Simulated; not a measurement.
**Co2C: a trial structure relaxed**

Aim: relax Co2C from this start, AlB2 type (P6/mmm, No. 191), and see where it ends.

Computed with an electronic-structure code (DFT PBE, scalar-relativistic, plane waves, PAW, unless a step's input says otherwise).

## (1) The system as given

It takes space group P6/mmm (No. 191, hexagonal). Conventional cell: a = 3.079 Å, b = 3.079 Å, c = 3.324 Å, α = 90.00°, β = 90.00°, γ = 120.00°. Co (site symmetry -6m2) has 3 Co at 1.78 Å and 6 C at 2.43 Å as nearest neighbours. C (site symmetry 6/mmm) is surrounded by 12 Co at 2.43 Å.

Coordinates:

```xyz
3
Lattice="3.0787 0.0000 0.0000 -1.5393 2.6662 0.0000 0.0000 0.0000 3.3241" Properties=species:S:1:pos:R:3 pbc="T T T"
Co    0.0000    1.7775    1.6621
Co    1.5393    0.8887    1.6621
C     0.0000    0.0000    0.0000
```

## (2) A first look at the start

Contents of input.yaml:

```yaml
crystal:
  lattice:
    - [3.0786626892, 0.0, 0.0]
    - [-1.5393313446, 2.6662000985, 0.0]
    - [0.0, 0.0, 3.3241374551]
  atoms:
    - { symbol: Co, position: [0.3333333333, 0.6666666667, 0.5], spin: 3.0 }
    - { symbol: Co, position: [0.6666666667, 0.3333333333, 0.5], spin: 3.0 }
    - { symbol: C, position: [0.0, 0.0, 0.0] }
basis:
  ecutwfc: 420
kpoints:
  mp_grid: { grid: [6, 6, 6] }
hamiltonian:
  xc: pbe
scf:
  occupations: { method: gaussian, width: 0.1 }
  lower_state_search: "off"
output:
  forces: true
  stress: true
  eigenvalues: true
  populations: true
magnetization:
  spin_polarized: true
```

Run with:

```sh
$ dft run input.yaml --threads 1 --pin off --max-ram 2560MiB --backend cpu --events-out ev --progress --plain --runs-dir out
```

Log, shortened:

```text
[...]
SCF converged after 13 iterations
Magnetization: 1.8464 μB (19.9232 up, 18.0768 down)
Absolute magnetization: 1.9159 μB (∫|ρ↑−ρ↓|, with the PAW one-centre terms)
Spin contamination: 0.0305 ħ² per cell (⟨S²⟩ above its minimum at these occupations)
Per-site moments (μB) at R_I (Å): [(0.8568267229556475, 0.733205027091696), (0.8568267229556474, 0.733205027091696), (-0.021041103756453856, 1.0038135112861297)]
Free energy (F): -10492.698923 eV
[...]
E sigma→0 (E₀):  -10492.692480 eV
Entropy (-TS):   -0.012886 eV (-4.295 meV/atom)
Fermi energy:    17.969295 eV
[...]
--- Forces (eV/Å), atoms counted from 1 ---
  atom   1  Co     0.00000000     0.00000000     0.00000000
  atom   2  Co     0.00000000     0.00000000     0.00000000
  atom   3  C     -0.00000000     0.00000000     0.00000000
[...]
--- Stress (GPa, compression-positive) ---
      164.128533      -0.000000       0.000000
       -0.000000     164.128533       0.000000
        0.000000       0.000000     -38.453422
  P = ⅓ Tr σ = 96.6012 GPa (966.012 kbar)
--- Band table (eV; the first three rows and the last of 56) ---
[... band rows left out ...]
[...]
--- Löwdin populations: 3 sites ---
  site symbol       q [e]    m [muB]
     0     Co     16.4347     0.9339
     1     Co     16.4347     0.9339
     2      C      4.9186    -0.0126
  spilling = 0.005577 (of n_electrons = 38.000000)
```

It took 3.7 s on 1 thread of Intel Xeon Platinum 8488C (Sapphire Rapids), shared host; peak memory 0.34 GiB.

Per atom:

```
atom  moment in the atom's sphere (μB)  Löwdin electrons
 Co1                              0.86             16.43
 Co2                              0.86             16.43
  C3                             -0.02              4.92
```

The Löwdin counts miss 0.21 of the 38 electrons, which the atomic orbitals do not span, so they are no charges.

The probe gives pressure 96.6 GPa, largest force 0.00 eV/Å, gap on this mesh none (metal). Stress or forces are large, so a loose relaxation on a coarse mesh comes first.

(Part 1 of 4 ends here.)
